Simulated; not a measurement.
# ZnBr3: a trial structure relaxed, part 2 of 2

Aim: relax a trial structure of ZnBr3 and see where it ends.

DFT PBE, scalar-relativistic, plane waves, PAW. Earlier steps stand in the parts before.

**4. Relaxation on the finer mesh**

The end of the coarse run is made exact in the group found at a tolerance of 0.06 Å and reduced to its primitive cell.

File input.yaml:

```yaml
crystal:
  lattice:
    - [4.8314920881, 0.0, 0.0]
    - [0.0, 4.8314920881, 0.0]
    - [0.0, 0.0, 8.0440798264]
  atoms:
    - { symbol: Zn, position: [0.0, 0.0, 0.0] }
    - { symbol: Br, position: [0.0, 0.0, 0.2747502177] }
    - { symbol: Br, position: [0.0, 0.0, 0.7252497823] }
    - { symbol: Br, position: [0.5, 0.5, 0.5] }
basis:
  ecutwfc: 420
kpoints:
  mp_grid: { grid: [10, 10, 6] }
hamiltonian:
  xc: pbe
scf:
  occupations: { method: gaussian, width: 0.1 }
output:
  forces: true
  stress: true
  eigenvalues: true
  write_density: true
  write_potential: true
  elf: true
  volumetric_format: npy
relax:
  adjacent_minimum: "off"
  f_tol: 0.01
  max_steps: 80
  cell: { stress_tol: 0.05 }
```

On the command line:

```console
$ dft run input.yaml --threads 1 --pin off --max-ram 2048MiB --backend cpu --events-out ev --progress --plain --runs-dir out
```

The log of the run, cut to the lines that bear on the results:

```text
Warning: RAYON_NUM_THREADS=1 ignored (pool sized by the plan → 1); use --threads N
[...]
Pseudopotentials: kind: paw
Pseudopotential: Zn, paw, valence charge 12, recommended cutoff 420 eV (normal), Zn.paw
Pseudopotential: Br, paw, valence charge 7, recommended cutoff 420 eV (normal), Br.paw
Functional definition: PBE
[...]
Crystal: 4 atoms, lattice volume = 187.775 Å³
Basis set: ecut = 420 eV, 3671 PW (Γ), exchange–correlation on 72×72×108 points (8 copies of the dense FFT grid, shifted against one another)
Bands: 21, of which v1, the nominal top of the filled ones, is band 17 counted from 1 (16 counted from 0)
Symmetry: 16 space group operations
Space group: P4/mmm (ITA 123), of the structure as read, at distance tolerance 5.7e-5 Å
k-points: 84 of 600
[...]
SCF iter   1: F=—  HF=-11669.177432 eV  |F-HF|=—  |Δ(HF+E_count)|=         —  Δρ=3.07e-3  dr2=8.48e-2  ethr=1.77e-3  ⟨swp⟩=6.1  Hψ=9580  notcnv=0
[...]
WARN: The input density's exchange-correlation potential varies sharply where the density is thin. Do not read a vacuum level from v_tot or v_xc, or from such a field of the output density. On a cell that repeats whose density bears no net charge and no dipole along the vacuum's axis use [...]
  atom   4  Br    -0.00000000     0.00000000     0.00000000
[...]
--- Stress (GPa, compression-positive) ---
        0.009425      -0.000000      -0.000000
       -0.000000       0.009425       0.000000
       -0.000000       0.000000       0.030252
  P = ⅓ Tr σ = 0.0164 GPa (0.164 kbar)
--- Band table (eV; the first three rows and the last of 84) ---
[... band rows left out ...]
[...]
--- Relaxed structure (3 steps of the walk, 3 accepted, 1 SCFs on fresh bases) ---
  F+E_penalty+E_count = -11669.16064579 eV   max|allowed force component| = 5.781e-3 eV/Å   (the final SCF, on the basis selected at the relaxed cell)
  cell:  # Å, volume = 188.9183 Å³
    - [4.832523806855112, -1.5437100252220304e-32, -4.062394803215869e-34]
    - [-1.5437100252220304e-32, 4.832523806855112, -2.610088661066196e-33]
    - [-5.410871422334759e-34, -4.345606111062603e-33, 8.089582936402525]
  atoms:
    - { symbol: Zn, position: [-5.281004910470345e-35, -2.1756960459728555e-36, -5.391304889477814e-20] }
    - { symbol: Br, position: [2.6754613957558003e-35, -9.275751943273398e-37, 0.27310663540677055] }
    - { symbol: Br, position: [-1.6009856617184128e-34, -9.275751943272115e-37, 0.7268933645932293] }
    - { symbol: Br, position: [0.5, 0.5, 0.49999999999999994] }
```

Wall time 94 s (1 thread of Arm Neoverse V2, shared host); peak memory 0.59 GiB.

Relaxation path:

| step | energy from step 1 (eV/cell) | largest force component (eV/Å) | pressure (GPa) | volume (Å³) |
| --- | --- | --- | --- | --- |
| 1 | 0.0000 | 0.0144 | 0.03 | 187.78 |
| 2 | -0.0001 | 0.0056 | 0.03 | 188.04 |
| 3 | -0.0002 | 0.0058 | 0.02 | 188.92 |
| 4 | -0.0003 | 0.0058 | 0.02 | 188.92 |

Step 1 is the start. Step 4 repeats the geometry before it on a plane-wave basis chosen anew for that cell, so its energy need not be comparable with the rows above.

|  | before | after | change |
| --- | --- | --- | --- |
| a (Å) | 4.831 | 4.833 | 0.0 % |
| b (Å) | 4.831 | 4.833 | 0.0 % |
| c (Å) | 8.044 | 8.090 | +0.6 % |
| volume (Å³/atom) | 46.94 | 47.23 | +0.6 % |
| shortest distance (Å) | 2.210 | 2.209 | 0.0 % |
| space group (0.01 Å) | P4/mmm | P4/mmm | same |

Forces and stress were held to the start's 16 operations: a distortion of lower symmetry was not tested.

Density in a lattice plane of the grid's cell (edges 4.83 and 8.09 Å, at 1.000 of the third edge), which holds Zn and Br.

Ten even steps from ' ' (0.00 e/Å³) to '@' (45.91 e/Å³):
```
..                          
                            
                            
                            
                            
                            
                            
                            
                            
                            
                            
                            
                            
                            
                            
                            
                            
                            
..                          
@@--                      --
```
Columns run along the first of these edges and rows up along the second, over one cell in 14 and 20 even steps from the bottom left corner. Atoms in the plane (fractional): Zn at (1.00, 1.00), Br at (0.00, 0.27), Br at (1.00, 0.73).

ELF in the same plane.

Values, 12 rows by 8 columns:
```
0.13 0.20 0.21 0.08 0.00 0.08 0.21 0.20
0.80 0.76 0.58 0.18 0.01 0.18 0.58 0.76
0.02 0.72 0.81 0.29 0.01 0.29 0.81 0.72
0.33 0.87 0.78 0.15 0.00 0.15 0.78 0.87
0.73 0.65 0.25 0.01 0.00 0.01 0.25 0.65
0.03 0.02 0.01 0.01 0.00 0.01 0.01 0.02
0.73 0.65 0.25 0.01 0.00 0.01 0.25 0.65
0.33 0.87 0.78 0.15 0.00 0.15 0.78 0.87
0.02 0.72 0.81 0.29 0.01 0.29 0.81 0.72
0.80 0.76 0.58 0.18 0.01 0.18 0.58 0.76
0.13 0.20 0.21 0.08 0.00 0.08 0.21 0.20
0.00 0.08 0.17 0.07 0.00 0.07 0.17 0.08
```
Columns run along the first of these edges and rows up along the second, over one cell in 8 and 12 even steps from the bottom left corner. Atoms in the plane (fractional): Zn at (1.00, 1.00), Br at (0.00, 0.27), Br at (1.00, 0.73).

Both are smooth fields of the valence electrons: close to the nuclei they are not physical.

Maxima of ELF outside the ion cores: 0.91 beside Br, off the lines to its neighbours, 0.9 Å from Br; 0.89 in the shell around Br, 0.9 Å from Br.

**5. Changing settings: ecutwfc 550 eV, occupations.method fermi_dirac, occupations.width 0.2, n_extra_bands 8**

File input.yaml:

```yaml
crystal:
  lattice:
    - [4.8325238069, 0.0, 0.0]
    - [0.0, 4.8325238069, 0.0]
    - [0.0, 0.0, 8.0895829364]
  atoms:
    - { symbol: Zn, position: [0.0, 0.0, 0.0] }
    - { symbol: Br, position: [0.0, 0.0, 0.2731066354] }
    - { symbol: Br, position: [0.0, 0.0, 0.7268933646] }
    - { symbol: Br, position: [0.5, 0.5, 0.5] }
basis:
  ecutwfc: "550 eV"
kpoints:
  mp_grid: { grid: [10, 10, 6] }
hamiltonian:
  xc: pbe
scf:
  occupations: { method: fermi_dirac, width: 0.2 }
  n_extra_bands: 8
output:
  forces: true
  eigenvalues: true
  stress: true
```

On the command line:

```console
$ dft run input.yaml --threads 1 --pin off --max-ram 2048MiB --backend cpu --events-out ev --progress --plain --runs-dir out
```

The log of the run, cut to the lines that bear on the results:

```text
Warning: RAYON_NUM_THREADS=1 ignored (pool sized by the plan → 1); use --threads N
scf.n_extra_bands = 8 over 17 filled bands (N_el = 33.0): the run solves 25 bands
[...]
[... 4 set-up lines as earlier in the session ...]
[...]
Crystal: 4 atoms, lattice volume = 188.918 Å³
Basis set: ecut = 550 eV, 5539 PW (Γ), exchange–correlation on 80×80×128 points (8 copies of the dense FFT grid, shifted against one another)
Bands: 25, of which v1, the nominal top of the filled ones, is band 17 counted from 1 (16 counted from 0)
[... 2 set-up lines as earlier in the session ...]
k-points: 84 of 600
[...]
SCF iter   1: F=—  HF=-11669.546671 eV  |F-HF|=—  |Δ(HF+E_count)|=         —  Δρ=3.47e-3  dr2=8.59e-2  ethr=1.77e-3  ⟨swp⟩=7.0  Hψ=11697  notcnv=0
[...]
SCF iter   9: F=-11669.529953 eV  HF=-11669.529953 eV  |F-HF|=9.09e-11  |Δ(HF+E_count)|=   2.56e-8  Δρ=1.30e-6  dr2=4.42e-9  ethr=3.03e-10  ⟨swp⟩=11.7  Hψ=10763  notcnv=0
[...]
SCF converged after 9 iterations
Free energy (F): -11669.529953 eV
[...]
E sigma→0 (E₀):  -11669.270097 eV
Entropy (-TS):   -0.519712 eV (-129.928 meV/atom)
Fermi energy:    -0.734440 eV
[...]
--- Forces (eV/Å), atoms counted from 1 ---
  atom   1  Zn     0.00000000     0.00000000     0.00000000
  atom   2  Br     0.00000000     0.00000000    -0.03775818
  atom   3  Br     0.00000000     0.00000000     0.03775818
  atom   4  Br     0.00000000     0.00000000     0.00000000
[...]
--- Stress (GPa, compression-positive) ---
        0.179517       0.000000       0.000000
        0.000000       0.179517       0.000000
        0.000000       0.000000       0.233416
  P = ⅓ Tr σ = 0.1975 GPa (1.975 kbar)
--- Band table (eV; the first three rows and the last of 84) ---
[... band rows left out ...]
[...]
```

Run time: 30 s. Hardware: 1 thread of Arm Neoverse V2, shared host; peak memory 0.72 GiB.

```
    run     ending         energy change  pressure (GPa)  gap (eV)  force (eV/Å)  cycles  time
 step 4  converged                     0             0.0      0.00          0.01       -  94 s
variant  converged  -34.8 meV/atom (σ→0)             0.2      0.00          0.04       9  30 s
```

Changing the cutoff, smearing and band count moves the energy by -34.8 meV/atom (σ→0 values), and the largest force goes from 0.01 to 0.04 eV/Å. More than one kind of setting changed, and this run alone doesn't tell their shares apart. 

**6. Results**

What follows sums up all 2 parts. Changes of volume or cell count from the first structure of part 1.

| quantity | value |
| --- | --- |
| symmetry at the end (tolerance 0.05 Å) | space group P4/mmm (No. 123) |
| conventional cell | a = 4.833 Å, b = 4.833 Å, c = 8.090 Å, α = 90.00°, β = 90.00°, γ = 90.00° |
| volume | 47.23 Å³/atom |
| energy over the elements | -0.14 eV/atom |
| gap on the mesh | none (metal) |

The space group P4/mmm (No. 123) is kept, and the volume per atom grows by 43.2 % from the first guess. A negative formation energy is needed for stability but isn't enough; other structures and compounds were not set against it here. No finished test with a distortion of lower symmetry is shown, so the end may be a saddle point. The final runs have no spin polarisation, so no magnetic state was tried and one may lie lower. Where forces pass 15 eV/Å atoms stand far too close, the PAW spheres overlap strongly and those numbers are rough.
